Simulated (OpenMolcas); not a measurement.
# Fe²⁺ in CsCaF3: CASSCF and CASPT2 levels and susceptibility

Which state of Fe²⁺ lies lowest among these ligands, how large is the field, and what χT follows?

Program: OpenMolcas 26.06. Level of theory: state-averaged CASSCF and CASPT2, spin-orbit coupling by RASSI with atomic mean-field integrals. These are calculated values, not measurements, unless marked.

## (1) The atom as given

- Species: Fe²⁺ (iron, Z = 26, 24 electrons)
- Basis: ANO-RCC-VTZP [6s5p3d2f1g], 143 functions with the ligands
- Scalar Hamiltonian: DKH2, point nucleus
- Inactive shells: 1s 2s 2p 3s 3p of the metal, and all ligand shells
- Active space: 6 electrons in 5 orbitals (3d)
- Some configurations of this space: 3d⁶
- Orbitals: optimised for each spin and parity, averaged over all roots

The outer shells:

3d6
```
3d [↑↓][↑ ][↑ ][↑ ][↑ ]
```

Fe²⁺ is taken with its 6 nearest fluoride ions at 2.263 Å, on the cation site of CsCaF3 (a = 4.526 Å). The rest of the host is ab initio model potentials to 7.6 Å and point charges beyond; the distance is set by hand, nothing relaxes, and no local charge compensation is placed. Ligand basis ANO-RCC-VDZP.

```xyz
15

Fe    0.0000    0.0000    0.0000
F     2.2630    0.0000    0.0000
F     0.0000    2.2630    0.0000
F    -2.2630    0.0000    0.0000
F     0.0000   -2.2630    0.0000
F     0.0000    0.0000    2.2630
F     0.0000    0.0000   -2.2630
Cs    2.2630   -2.2630   -2.2630
Cs   -2.2630    2.2630    2.2630
Cs    2.2630   -2.2630    2.2630
Cs   -2.2630    2.2630   -2.2630
Cs    2.2630    2.2630   -2.2630
Cs   -2.2630   -2.2630    2.2630
Cs    2.2630    2.2630    2.2630
Cs   -2.2630   -2.2630   -2.2630
```

The work runs as a chain of OpenMolcas steps in one folder; each step below is one input file. Labels, J, g values, rates, χT and fits are worked out afterwards by a script from the matrices that RASSI stores.

## (2) One- and two-electron integrals

Contents of a.inp:

```
&GATEWAY
Basis set
Fe.ANO-RCC-VTZP.
Fe1 0.0 0.0 0.0 Angstrom
End of basis
Basis set
F.ANO-RCC-VDZP.
L1 2.263000 0.000000 0.000000 Angstrom
L2 0.000000 2.263000 0.000000 Angstrom
L3 0.000000 0.000000 2.263000 Angstrom
End of basis
Basis set
Cs.EMB-AIMP.Lopez-Moraza.0s.0s.ECP.CsCaF3.
PseudoCharge
* 16 symmetry-unique lattice sites within 7.6 angstrom
End of basis
Basis set
Ca.EMB-AIMP.Lopez-Moraza.0s.0s.ECP.CsCaF3.
PseudoCharge
* 9 symmetry-unique lattice sites within 7.6 angstrom
End of basis
Basis set
F.EMB-AIMP.Lopez-Moraza.0s.0s.ECP.CsCaF3.
PseudoCharge
* 27 symmetry-unique lattice sites within 7.6 angstrom
End of basis
Symmetry
XYZ
AngMom=0.0 0.0 0.0
AMFI
RICD
XField
1537 Angstrom 0
* Evjen-weighted lattice charges
&SEWARD
```

Launch:

```console
OMP_NUM_THREADS=1 MOLCAS_MEM=2457 MOLCAS_PROJECT=a pymolcas a.inp > a.log
```

The program printed:

```text
Basis set label: FE.ANO-RCC...6S5P3D2F1G.

      Electronic valence basis set:
      ------------------
      Associated Effective Charge  26.000000 au
      Associated Actual Charge     26.000000 au
      Nuclear Model: Point charge

      Shell  nPrim  nBasis  Cartesian Spherical Contaminant
         s      21       6        X
         p      15       5        X
         d      10       3                 X
         f       6       2                 X
         g       4       1                 X
                  Relativistic Douglas-Kroll-Hess integrals:
                    - DKH order of Hamiltonian: 2
                    - DKH order of Properties : 0
                  Atomic mean-field integrals
```

## (3) Reference wave functions, quintets, 5 roots

Contents of a.inp:

```
&RASSCF
FileOrb=start.orb
Symmetry=1
Spin=5
nActEl=6 0 0
Inactive=18 21
Ras2=5 0
CIRoot=5 5 1
SDav=5
CIMx=300
Iter=150 100
PrWF=0.3
OrbListing=Nothing
MaxOrb=0
LevShft=1.0
>>> COPY $Project.JobIph JOB001
```

Launch:

```console
OMP_NUM_THREADS=1 MOLCAS_MEM=2457 MOLCAS_PROJECT=a pymolcas a.inp > a.log
```

start.orb holds start orbitals that the driver prepared beforehand, or those of the step before.

The program printed, cut to the lines that bear on the results:

```text
[...]
      Number of active orbitals                  5
[...]
      Spin quantum number                      2.0
[...]
      Active orbitals                            5   0
[...]
      Number of CSFs                             5
      Number of root(s) required                 5
[...]
      Convergence after 12 iterations
[...]
      Natural orbitals and occupation numbers for root  1
      sym 1:   1.000000   2.000000   1.000000   1.000000   1.000000
      Natural orbitals and occupation numbers for root  2
      sym 1:   1.000000   1.000000   1.000000   2.000000   1.000000
      Natural orbitals and occupation numbers for root  3
      sym 1:   2.000000   1.000000   1.000000   1.000000   1.000000
::    RASSCF root number  1 Total energy:  -1870.39162010
::    RASSCF root number  2 Total energy:  -1870.39162010
::    RASSCF root number  3 Total energy:  -1870.39162010
::    RASSCF root number  4 Total energy:  -1870.36948079
::    RASSCF root number  5 Total energy:  -1870.36948079
```

## (4) Reference wave functions, triplets, 45 roots

Contents of a.inp:

```
&RASSCF
FileOrb=start.orb
Symmetry=1
Spin=3
nActEl=6 0 0
Inactive=18 21
Ras2=5 0
CIRoot=45 45 1
SDav=45
CIMx=300
Iter=150 100
PrWF=0.3
OrbListing=Nothing
MaxOrb=0
LevShft=1.0
>>> COPY $Project.JobIph JOB002
```

The program printed, cut to the lines that bear on the results:

```text
[...]
      Number of active orbitals                  5
[...]
      Spin quantum number                      1.0
[...]
      Active orbitals                            5   0
[...]
      Number of CSFs                            45
      Number of root(s) required                45
[...]
      Convergence after  8 iterations
[...]
      Natural orbitals and occupation numbers for root  1
      sym 1:   1.191640   1.752339   0.917639   1.862076   0.276305
      Natural orbitals and occupation numbers for root  2
      sym 1:   1.752463   1.191511   0.917789   1.862076   0.276162
      Natural orbitals and occupation numbers for root  3
      sym 1:   1.857683   1.857839   0.151311   1.086293   1.046875
::    RASSCF root number  1 Total energy:  -1870.30172705
::    RASSCF root number  2 Total energy:  -1870.30172705
::    RASSCF root number  3 Total energy:  -1870.30172705
[...]
::    RASSCF root number 27 Total energy:  -1870.24412094
::    RASSCF root number 28 Total energy:  -1870.23926992
::    RASSCF root number 29 Total energy:  -1870.23926992
::    RASSCF root number 30 Total energy:  -1870.23926992
```

## (5) CASSCF: singlets, 50 roots

Contents of a.inp:

```
&RASSCF
FileOrb=start.orb
Symmetry=1
Spin=1
nActEl=6 0 0
Inactive=18 21
Ras2=5 0
CIRoot=50 50 1
SDav=50
CIMx=300
Iter=150 100
PrWF=0.3
OrbListing=Nothing
MaxOrb=0
LevShft=1.0
>>> COPY $Project.JobIph JOB003
```

Launch:

```console
OMP_NUM_THREADS=1 MOLCAS_MEM=2457 MOLCAS_PROJECT=a pymolcas a.inp > a.log
```

The program printed, cut to the lines that bear on the results:

```text
[...]
      Number of active orbitals                  5
[...]
      Spin quantum number                      0.0
[...]
      Active orbitals                            5   0
[...]
      Number of CSFs                            50
      Number of root(s) required                50
[...]
      Convergence after  8 iterations
[...]
      Natural orbitals and occupation numbers for root  1
      sym 1:   1.918018   1.918018   0.122973   1.918018   0.122973
      Natural orbitals and occupation numbers for root  2
      sym 1:   1.942303   1.003779   0.998048   1.945121   0.110748
      Natural orbitals and occupation numbers for root  3
      sym 1:   1.942276   1.945119   0.110776   1.003809   0.998021
::    RASSCF root number  1 Total energy:  -1870.26903782
::    RASSCF root number  2 Total energy:  -1870.25529398
::    RASSCF root number  3 Total energy:  -1870.25529398
[...]
::    RASSCF root number 27 Total energy:  -1870.17277339
::    RASSCF root number 28 Total energy:  -1870.17277339
::    RASSCF root number 29 Total energy:  -1870.15726327
::    RASSCF root number 30 Total energy:  -1870.15210393
```

## (6) State interaction with spin-orbit coupling

Contents of a.inp:

```
&RASSI
NrOfJobIphs=3 5 45 50
1 2 3 4 5
1 2 3 4 5 6 7 8 9 10 11 12 13 14 15 16 17 18 19 20 21 22 23 24 25 26 27
28 29 30 31 32 33 34 35 36 37 38 39 40 41 42 43 44 45
1 2 3 4 5 6 7 8 9 10 11 12 13 14 15 16 17 18 19 20 21 22 23 24 25 26 27
28 29 30 31 32 33 34 35 36 37 38 39 40 41 42 43 44 45 46 47 48 49 50
IphNames
JOB001
JOB002
JOB003
EJob
SpinOrbit
DIPRint=1.0
SOCoupling=1000.0
Subsets=2
Property=9
'ANGMOM' 1 'ANGMOM' 2 'ANGMOM' 3 'MLTPL  1' 1 'MLTPL  1' 2 'MLTPL  1' 3
'AMFI' 1 'AMFI' 2 'AMFI' 3
SOProperty=3
'ANGMOM' 1 'ANGMOM' 2 'ANGMOM' 3
```

Launch:

```console
OMP_NUM_THREADS=1 MOLCAS_MEM=2457 MOLCAS_PROJECT=a pymolcas a.inp > a.log
```

The program printed, cut to the lines that bear on the results:

```text
SPIN-FREE ENERGIES:
  (Shifted by EMIN (a.u.) =      -1870.3916201042)
 SF State       Relative EMIN(au)   Rel lowest level(eV)    D:o, cm**(-1)
     1             0.0000000000        0.0000000000              0.0000
     2             0.0000000000        0.0000000000              0.0000
     3             0.0000000000        0.0000000000              0.0000
     4             0.0221393094        0.6024413004           4859.0168
     5             0.0221393094        0.6024413004           4859.0168
     6             0.0898930600        2.4461147773          19729.2462
     7             0.0898930600        2.4461147773          19729.2462
     8             0.0898930600        2.4461147773          19729.2462
     9             0.0985452166        2.6815519529          21628.1751
    10             0.0985452166        2.6815519529          21628.1751
[...]
Eigenvalues of complex Hamiltonian:
   -----------------------------------
  (Shifted by EMIN (a.u.) =      -1870.3916201042)
 SO State       Relative EMIN(au)   Rel lowest level(eV)    D:o, cm**(-1)
     1            -0.0015519172        0.0000000000              0.0000
     2            -0.0015519172        0.0000000000              0.0000
     3            -0.0015519172        0.0000000000              0.0000
     4            -0.0007018887        0.0231304543            186.5597
     5            -0.0007018887        0.0231304543            186.5597
     6            -0.0006279610        0.0251421304            202.7850
     7            -0.0006279610        0.0251421304            202.7850
     8            -0.0006279610        0.0251421304            202.7850
     9             0.0005335850        0.0567494056            457.7148
    10             0.0007092393        0.0615292039            496.2665
    11             0.0007092393        0.0615292039            496.2665
[...]
```

These steps took 38 s in all on 1 thread of Arm Neoverse V2, shared host.

Spin-free states, with their symmetry labels:

```tsv
state	degeneracy	E (cm-1)	free-ion L (%)
5T2	3	0	D (100)
5E	2	4859	D (100)
3T1	3	19729	H (66)
3T2	3	21628	H (82)
3T1	3	23231	H (67)
3E	2	25028	H (89)
3T1	3	26125	P (64)
3T2	3	26294	G (67)
1A1	1	26904	G (48)
3A2	1	28727	F (100)
3T1	3	28924	H (38)
3T2	3	29025	F (65)
1T1	3	29920	I (66)
3E	2	30395	G (87)
3A1	1	32372	G (100)
1T2	3	32806	I (96)
3T1	3	33437	G (56)
1E	2	34657	G (68)
1A1	1	35461	I (50)
1A2	1	36443	I (99)
1T2	3	36464	I (79)
1T1	3	36804	G (66)
3T2	3	37013	D (95)
1E	2	38931	I (64)
```

With spin-orbit coupling:

| E (cm-1) | Degeneracy | Label | 2S+1 |
| --- | --- | --- | --- |
| 0.0 | 3 | T2 | 5 |
| 186.6 | 2 | E | 5 |
| 202.8 | 3 | T1 | 5 |
| 457.7 | 1 | A1 | 5 |
| 496.3 | 3 | T1 | 5 |
| 523.1 | 3 | T2 | 5 |
| 5184 | 1 | A2 | 5 |
| 5193 | 3 | T2 | 5 |
| 5202 | 2 | E | 5 |
| 5212 | 3 | T1 | 5 |
| 5222 | 1 | A1 | 5 |
| 19856 | 2 | E | 3 |
| 19882 | 3 | T2 | 3 |
| 20204 | 3 | T1 | 3 |
| 20206 | 1 | A1 | 3 |
| 21840 | 1 | A2 | 3 |
| 21897 | 3 | T2 | 3 |
| 21945 | 3 | T1 | 3 |
| 22007 | 2 | E | 3 |
| 23484 | 3 | T1 | 3 |
| 23496 | 2 | E | 3 |
| 23530 | 3 | T2 | 3 |
| 23553 | 1 | A1 | 3 |
| 25266 | 3 | T1 | 3 |

The table of states holds 24 of 43 computed; the rest, higher up, is left out.

Powder χT (cm³ K/mol): 3.21 at 2 K, 3.25 at 5 K, 3.31 at 10 K, 3.43 at 20 K, 3.79 at 50 K, 4.16 at 100 K, 4.28 at 150 K, 4.27 at 200 K, 4.23 at 250 K, 4.18 at 300 K.

The orbitals of the open shell are 97 to 99 % metal; the Mulliken charge of the metal is +1.74 e.

## (7) CASPT2: IPEA 0.25, imaginary shift 0.1 (closed shells correlated: 3s 3p of the metal, with ligand shells; the Frozen line counts the rest)

Contents of a.inp:

```
>>> COPY JOB001 $Project.JobIph
&CASPT2
Multistate=5 1 2 3 4 5
NoMult
Frozen=5 6
IPEA=0.25
Imaginary=0.1
MaxIter=60
WThr=0.0 0.3 0.05
PrWF=0.5
NoMix
>>> COPY JOB002 $Project.JobIph
&CASPT2
Multistate=45 1 2 3 4 5 6 7 8 9 10 11 12 13 14 15 16 17 18 19 20 21 22
23 24 25 26 27 28 29 30 31 32 33 34 35 36 37 38 39 40 41 42 43 44 45
NoMult
Frozen=5 6
IPEA=0.25
Imaginary=0.1
MaxIter=60
WThr=0.0 0.3 0.05
PrWF=0.5
NoMix
>>> COPY JOB003 $Project.JobIph
&CASPT2
Multistate=50 1 2 3 4 5 6 7 8 9 10 11 12 13 14 15 16 17 18 19 20 21 22
23 24 25 26 27 28 29 30 31 32 33 34 35 36 37 38 39 40 41 42 43 44 45 46
47 48 49 50
NoMult
Frozen=5 6
IPEA=0.25
Imaginary=0.1
MaxIter=60
WThr=0.0 0.3 0.05
PrWF=0.5
NoMix
```

Launch:

```console
OMP_NUM_THREADS=1 MOLCAS_MEM=2457 MOLCAS_PROJECT=a pymolcas a.inp > a.log
```

The program printed, cut to the lines that bear on the results:

```text
[...]
      Active orbitals                            5   0
[...]
      E2 (Variational):          -1.7200594815
      Total energy:           -1872.1116795857
[...]
::    CASPT2 Root  1     Total energy:  -1872.11167959
::    CASPT2 Root  2     Total energy:  -1872.11167955
[...]
::    CASPT2 Root 27     Total energy:  -1871.92510696
::    CASPT2 Root 28     Total energy:  -1871.92498990
::    CASPT2 Root 29     Total energy:  -1871.91847219
::    CASPT2 Root 30     Total energy:  -1871.90936649
```

This run took 5.6 min in all on 1 thread of Arm Neoverse V2, shared host.

SS-CASPT2: lowest energy less the reference's lowest, -1.7201 hartree; reference weights 0.720 to 0.736.

Spin-free states, with their symmetry labels:

```tsv
state	degeneracy	E (cm-1)	free-ion L (%)
5T2	3	0	D (100)
5E	2	6028	D (100)
3T1	3	16584	H (66)
3T2	3	18105	H (82)
3T1	3	20379	H (67)
3T2	3	21849	G (67)
3T1	3	21943	P (64)
3E	2	22359	H (89)
1A1	1	23062	G (48)
3A2	1	24834	F (100)
3T2	3	24940	F (65)
1T1	3	26006	I (66)
3T1	3	26222	H (38)
3E	2	27042	G (87)
1T2	3	28481	I (96)
3A1	1	29261	G (100)
1A1	1	30274	I (50)
1E	2	30360	G (68)
3T2	3	30865	D (95)
3T1	3	32081	G (56)
1T1	3	32090	G (66)
1T2	3	32715	I (79)
1A2	1	32844	I (99)
3E	2	34303	D (96)
```

With spin-orbit coupling:

```json
{"E (cm-1)": "0", "Degeneracy": "3", "Label": "T2", "2S+1": "5"}
{"E (cm-1)": "190", "Degeneracy": "2", "Label": "E", "2S+1": "5"}
{"E (cm-1)": "200", "Degeneracy": "3", "Label": "T1", "2S+1": "5"}
{"E (cm-1)": "460", "Degeneracy": "1", "Label": "A1", "2S+1": "5"}
{"E (cm-1)": "500", "Degeneracy": "3", "Label": "T1", "2S+1": "5"}
{"E (cm-1)": "520", "Degeneracy": "3", "Label": "T2", "2S+1": "5"}
{"E (cm-1)": "6350", "Degeneracy": "1", "Label": "A2", "2S+1": "5"}
{"E (cm-1)": "6360", "Degeneracy": "3", "Label": "T2", "2S+1": "5"}
{"E (cm-1)": "6360", "Degeneracy": "2", "Label": "E", "2S+1": "5"}
{"E (cm-1)": "6370", "Degeneracy": "3", "Label": "T1", "2S+1": "5"}
{"E (cm-1)": "6370", "Degeneracy": "1", "Label": "A1", "2S+1": "5"}
{"E (cm-1)": "16700", "Degeneracy": "2", "Label": "E", "2S+1": "3"}
{"E (cm-1)": "16730", "Degeneracy": "3", "Label": "T2", "2S+1": "3"}
{"E (cm-1)": "17040", "Degeneracy": "1", "Label": "A1", "2S+1": "3"}
{"E (cm-1)": "17060", "Degeneracy": "3", "Label": "T1", "2S+1": "3"}
{"E (cm-1)": "18320", "Degeneracy": "1", "Label": "A2", "2S+1": "3"}
{"E (cm-1)": "18380", "Degeneracy": "3", "Label": "T2", "2S+1": "3"}
{"E (cm-1)": "18430", "Degeneracy": "3", "Label": "T1", "2S+1": "3"}
{"E (cm-1)": "18490", "Degeneracy": "2", "Label": "E", "2S+1": "3"}
{"E (cm-1)": "20570", "Degeneracy": "2", "Label": "E", "2S+1": "3"}
{"E (cm-1)": "20600", "Degeneracy": "3", "Label": "T1", "2S+1": "3"}
{"E (cm-1)": "20660", "Degeneracy": "3", "Label": "T2", "2S+1": "3"}
{"E (cm-1)": "20690", "Degeneracy": "1", "Label": "A1", "2S+1": "3"}
{"E (cm-1)": "21830", "Degeneracy": "3", "Label": "T1", "2S+1": "3"}
```

Powder χT (cm³ K/mol): 3.19 at 2 K, 3.22 at 5 K, 3.29 at 10 K, 3.41 at 20 K, 3.76 at 50 K, 4.13 at 100 K, 4.24 at 150 K, 4.24 at 200 K, 4.20 at 250 K, 4.14 at 300 K.

## (8) CASPT2: IPEA 0.25, real shift 0.3 (closed shells correlated: 3s 3p of the metal, with ligand shells; the Frozen line counts the rest)

Changes to a.inp since step 7:

```diff
@@ -6,3 +6,3 @@
 IPEA=0.25
-Imaginary=0.1
+Shift=0.3
 MaxIter=60
@@ -18,3 +18,3 @@
 IPEA=0.25
-Imaginary=0.1
+Shift=0.3
 MaxIter=60
@@ -31,3 +31,3 @@
 IPEA=0.25
-Imaginary=0.1
+Shift=0.3
 MaxIter=60
```

The program printed, cut to the lines that bear on the results:

```text
[...]
      Active orbitals                            5   0
[...]
      E2 (Variational):          -1.7127342981
      Total energy:           -1872.1043544022
[...]
::    CASPT2 Root  1     Total energy:  -1872.10435440
::    CASPT2 Root  2     Total energy:  -1872.10435437
[...]
::    CASPT2 Root 27     Total energy:  -1871.91770382
::    CASPT2 Root 28     Total energy:  -1871.91759348
::    CASPT2 Root 29     Total energy:  -1871.91089028
::    CASPT2 Root 30     Total energy:  -1871.90184868
```

Time for this run: 4.9 min (1 thread of Arm Neoverse V2, shared host).

SS-CASPT2: lowest energy less the reference's lowest, -1.7127 hartree; reference weights 0.752 to 0.764.

States without spin-orbit coupling:

```tsv
state	degeneracy	E (cm-1)	free-ion L (%)
5T2	3	0	D (100)
5E	2	6010	D (100)
3T1	3	16596	H (66)
3T2	3	18128	H (82)
3T1	3	20388	H (67)
3T2	3	21885	G (67)
3T1	3	21970	P (64)
3E	2	22368	H (89)
1A1	1	23070	G (48)
3A2	1	24848	F (100)
3T2	3	24959	F (65)
1T1	3	26016	I (66)
3T1	3	26222	H (38)
3E	2	27056	G (87)
1T2	3	28508	I (96)
3A1	1	29264	G (100)
1A1	1	30309	I (50)
1E	2	30384	G (68)
3T2	3	30908	D (95)
3T1	3	32053	G (56)
1T1	3	32118	G (66)
1T2	3	32733	I (79)
1A2	1	32862	I (99)
3E	2	34337	D (96)
```

With spin-orbit coupling:

```tsv
E (cm-1)	Degeneracy	Label	2S+1
0	3	T2	5
190	2	E	5
200	3	T1	5
460	1	A1	5
500	3	T1	5
520	3	T2	5
6330	1	A2	5
6340	3	T2	5
6340	2	E	5
6350	3	T1	5
6360	1	A1	5
16720	2	E	3
16750	3	T2	3
17060	1	A1	3
17070	3	T1	3
18340	1	A2	3
18400	3	T2	3
18450	3	T1	3
18510	2	E	3
20580	2	E	3
20610	3	T1	3
20670	3	T2	3
20700	1	A1	3
21870	3	T1	3
```

Powder χT (cm³ K/mol): 3.19 at 2 K, 3.23 at 5 K, 3.29 at 10 K, 3.41 at 20 K, 3.76 at 50 K, 4.13 at 100 K, 4.24 at 150 K, 4.24 at 200 K, 4.20 at 250 K, 4.14 at 300 K.

## (9) The methods side by side

A. CASSCF
B. SS-CASPT2, IPEA 0.25, imaginary shift 0.1 (closed shells correlated: 3s 3p of the metal, with ligand shells; the Frozen line counts the rest)
C. SS-CASPT2, IPEA 0.25, real shift 0.3 (closed shells correlated: 3s 3p of the metal, with ligand shells; the Frozen line counts the rest)

```tsv
method	ground state	first state of that spin (cm-1)	first gap with spin-orbit (cm-1)	χT at 300 K
A	5T2	5E 4859	186.6	4.18
B	5T2	5E 6028	189.4	4.14
C	5T2	5E 6010	189.3	4.14
```

## (10) Outcome

```
                                            quantity                                                                                                                                          value
                                              method  SS-CASPT2, IPEA 0.25, imaginary shift 0.1 (closed shells correlated: 3s 3p of the metal, with ligand shells; the Frozen line counts the rest)
                              spin-free ground state                                                                                                                5T2, 3-fold in its orbital part
first state of the same spin within the active space                                                                                                                                5E at 6030 cm⁻¹
                                        lowest level                                                                                                                                      3-fold T2
                                          next level                                                                                                                                     189.4 cm⁻¹
                                         χT at 300 K                                                                                                                                 4.14 cm³ K/mol
                           effective moment at 300 K                                                                                                                                        5.76 μB
```

Cost by method:

```tsv
method	time of its own steps	time with the reference
A. CASSCF	38 s	38 s
B. SS-CASPT2, IPEA 0.25, imaginary shift 0.1, +3s 3p	5.6 min	6.3 min
C. SS-CASPT2, IPEA 0.25, real shift 0.3, +3s 3p	4.9 min	5.5 min
```

Times are of one thread on a shared host.

The spin-free ground state (5T2) comes to 100 % from free-ion D terms and keeps the highest spin of the shell. χT at 300 K is 4.14, against 3.01 cm³ K/mol for the spin alone, so orbital moment adds to it. An active space of the d shell alone favours high spin; real ions in strong fields can be low spin. CASPT2 does not keep the components of a term degenerate, and the means are used. With metal d orbitals alone active, the gaps between spin states are rough; where two lie within a few thousand cm-1, their order is open. With one d shell, CASPT2 may overshoot the field of a late 3d ion.
